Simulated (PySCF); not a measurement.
# C2H6OSSi: a tour of settings, part 2 of 2

PySCF 2.14.0. Atoms count from 0.

## Step 6: J couplings: HCTH407/aug-cc-pVDZ in dichloromethane

What the job is given:

```
{"job": {"kind": "j", "xc": "HCTH407", "basis": "aug-cc-pVDZ", "solvent": "dichloromethane", "grid": 1}, "charge": 0, "multiplicity": 1}
C     -1.711567    -0.066288    -0.025762
C     -0.318286    -0.377168     0.375071
S     -0.008070    -1.474720     1.542502
Si     1.143518     0.507718    -0.473249
O      2.502174    -0.055888     0.191500
H     -1.903772     0.995784     0.129937
H     -1.833416    -0.257390    -1.092372
H     -2.438452    -0.652125     0.534052
H      1.113690     0.163709    -1.890817
H      1.021533     1.936056    -0.201212
H      2.438072    -0.717017     0.884385
```

Method: HCTH407/aug-cc-pVDZ indirect spin-spin coupling, non-relativistic, IEF-PCM dichloromethane.

What it wrote:

```text
final grid: 43104 points
cycle   1  E = -842.6868821970  dE =  4.917e-01  |g| = 8.580e-01  |ddm| = 8.737e+00
cycle   2  E = -842.1210087233  dE =  5.659e-01  |g| = 1.824e+00  |ddm| = 4.171e+00
cycle   3  E = -842.8266805347  dE = -7.057e-01  |g| = 1.924e-01  |ddm| = 2.879e+00
cycle   4  E = -842.8346506777  dE = -7.970e-03  |g| = 9.514e-02  |ddm| = 6.933e-01
cycle   5  E = -842.8364750339  dE = -1.824e-03  |g| = 4.855e-02  |ddm| = 2.597e-01
cycle   6  E = -842.8371429427  dE = -6.679e-04  |g| = 1.381e-02  |ddm| = 1.130e-01
cycle   7  E = -842.8372018120  dE = -5.887e-05  |g| = 1.939e-03  |ddm| = 3.064e-02
cycle   8  E = -842.8372026076  dE = -7.956e-07  |g| = 7.618e-04  |ddm| = 7.103e-03
cycle   9  E = -842.8372027922  dE = -1.846e-07  |g| = 1.577e-04  |ddm| = 2.682e-03
cycle  10  E = -842.8372027998  dE = -7.519e-09  |g| = 4.071e-05  |ddm| = 7.015e-04
cycle  11  E = -842.8372028002  dE = -4.650e-10  |g| = 8.170e-06  |ddm| = 1.940e-04
converged SCF energy = -842.8372028002

Indirect spin-spin couplings (Hz)
  i      j    bonds     total        FC       PSO       DSO        SD
  0 C    1 C    1     82.277    84.806    -2.770     0.241         -
  0 C    2 S    2      0.470     2.248    -1.768    -0.010         -
  0 C    3 Si   2     -8.721    -8.791     0.005    -0.004     0.069
  0 C    4 O    3      0.531     0.444     0.041     0.046         -
  0 C    5 H    1    134.756   133.077     0.953     0.726         -
  0 C    6 H    1    134.519   132.842     0.951     0.726         -
  0 C    7 H    1    136.575   135.152     0.697     0.726         -
  0 C    8 H    3     -0.181    -0.177     0.025    -0.029         -
  0 C    9 H    3     -0.179    -0.175     0.025    -0.028         -
  1 C    2 S    1    -27.796    -9.922   -17.916     0.042         -
  1 C    3 Si   1    -68.660   -68.864     1.403    -0.143    -1.055
  1 C    4 O    2      0.758     0.472     0.282     0.004         -
  1 C    5 H    2     -7.768    -7.572    -0.217     0.021         -
  1 C    6 H    2     -7.633    -7.418    -0.234     0.020         -
  1 C    7 H    2     -7.261    -6.652    -0.549    -0.060         -
  1 C    8 H    2     -0.372    -0.255    -0.102    -0.014         -
  1 C    9 H    2     -0.347    -0.230    -0.103    -0.014         -
  1 C   10 H    3      1.874     2.089    -0.428     0.213         -
  2 S    3 Si   2     -0.393     0.435    -0.330     0.004    -0.502
  2 S    5 H    3      2.937     3.536    -0.501    -0.098         -
  2 S    6 H    3      2.935     3.548    -0.513    -0.099         -
  2 S    7 H    3      2.080     2.882    -0.815     0.013         -
  2 S    8 H    3      0.738     0.914    -0.091    -0.085         -
  2 S    9 H    3      0.743     0.920    -0.092    -0.085         -
  2 S   10 H    4     -0.621    -0.581    -0.187     0.146         -
  3 Si   4 O    1     -1.621     3.231    -5.227     0.044     0.330
  3 Si   5 H    3     -1.860    -1.878     0.021    -0.041     0.038
  3 Si   6 H    3     -1.923    -1.939     0.023    -0.045     0.038
  3 Si   7 H    3    -11.108   -11.125    -0.142     0.251    -0.092
  3 Si   8 H    1   -212.919  -213.352     1.077    -0.352    -0.292
  3 Si   9 H    1   -212.911  -213.344     1.077    -0.352    -0.292
  3 Si  10 H    2      2.900     2.325     0.155     0.518    -0.098
  4 O    5 H    4      0.154     0.017    -0.028     0.165         -
  4 O    7 H    4     -0.165    -0.302    -0.046     0.183         -
  4 O    8 H    2     -7.521    -7.672    -0.041     0.192         -
  4 O    9 H    2     -7.509    -7.661    -0.041     0.193         -
  4 O   10 H    1   -107.975   -97.700    -9.756    -0.520         -
  5 H    6 H    2    -19.369   -19.182     2.152    -2.338         -
  5 H    7 H    2    -12.987   -12.695     2.237    -2.528         -
  5 H    8 H    4      0.234     0.451     0.309    -0.526         -
  5 H    9 H    4      0.807     0.319    -0.477     0.965         -
  5 H   10 H    5     -0.501    -0.015     0.589    -1.075         -
  6 H    7 H    2    -12.793   -12.499     2.240    -2.534         -
  6 H    8 H    4      0.785     0.293    -0.486     0.978         -
  6 H    9 H    4      0.239     0.445     0.293    -0.499         -
  6 H   10 H    5     -0.506    -0.016     0.593    -1.083         -
  7 H    8 H    4     -0.691    -0.328     0.762    -1.126         -
  7 H    9 H    4     -0.732    -0.364     0.768    -1.136         -
  7 H   10 H    5     -0.576    -0.090     0.515    -1.002         -
  8 H    9 H    2      3.259     5.101     0.457    -2.299         -
  8 H   10 H    3      0.717     2.012     1.552    -2.846         -
  9 H   10 H    3      0.684     1.975     1.547    -2.838         -
```

Wall time 28 s (1 thread, shared host).

This basis has no tight s functions, so the Fermi-contact terms are rough.

In short: J(Si3,H8) -212.9 Hz, J(C0,H5) 135.3 Hz, J(O4,H10) -108.0 Hz (means over like pairs).

## Step 7: Side by side: spin-spin couplings

Couplings (Hz), each a mean over the pairs like the one named, with basis size and wall time:

| run | Si3–H8 | C0–H5 | O4–H10 | C1–S2 | C1–Si3 | Si3–O4 | C0–C1 | functions | time |
| --- | --- | --- | --- | --- | --- | --- | --- | --- | --- |
| BP86/IGLO-III | -205.1 | 111.4 | -82.5 | -46.5 | -36.5 | -27.8 | 21.7 | 253 | 95 s |
| HCTH407/aug-cc-pVDZ in dichloromethane | -212.9 | 135.3 | -108.0 | -27.8 | -68.7 | -1.6 | 82.3 | 177 | 28 s |

## Step 8: Outcome

This closing draws on all 2 parts.

| quantity | value |
| --- | --- |
| 13C shifts against TMS (PBE0/6-31++G**) | 306.7, 45.6 ppm |
| 1H shifts against TMS (PBE0/6-31++G**, means over atoms taken as alike) | 5.11, 3.62, 2.50 ppm |
| 29Si shifts against TMS (PBE0/6-31++G**) | -36.0 ppm |
| 17O shifts against H2O (PBE0/6-31++G**) | 8.0 ppm |
| shieldings of S (PBE0/6-31++G**) | S2 -575.3 ppm |
| largest coupling of the table (BP86/IGLO-III) | 1J(Si,H) Si3–H8, -205.1 Hz |
| range of J(Si3,H8), mean over like pairs | -212.9 to -205.1 Hz |
| property runs in this session | 5, of which 1 failed and 1 gave unsound results |

**Reading.** Single values in the summary come from the first run of each kind that ended normally (PBE0/6-31++G**; BP86/IGLO-III), which need not be the best level. At PBE0/6-31++G**: The widest tensor belongs to S2: span 2741 ppm, with a paramagnetic part of -1629 ppm. Of the pairs tabulated at BP86/IGLO-III, Si3–H8 (mean over like pairs) couples most strongly (-205.1 Hz; Fermi contact -205.7 Hz). Couplings across rotatable bonds belong to this one conformer; where others are populated, the observed values are averages. The coupling Si3–H8, as a mean over pairs of its kind, runs from -212.9 Hz (HCTH407/aug-cc-pVDZ in dichloromethane) to -205.1 Hz (BP86/IGLO-III). Couplings from bases without tight functions are rough.
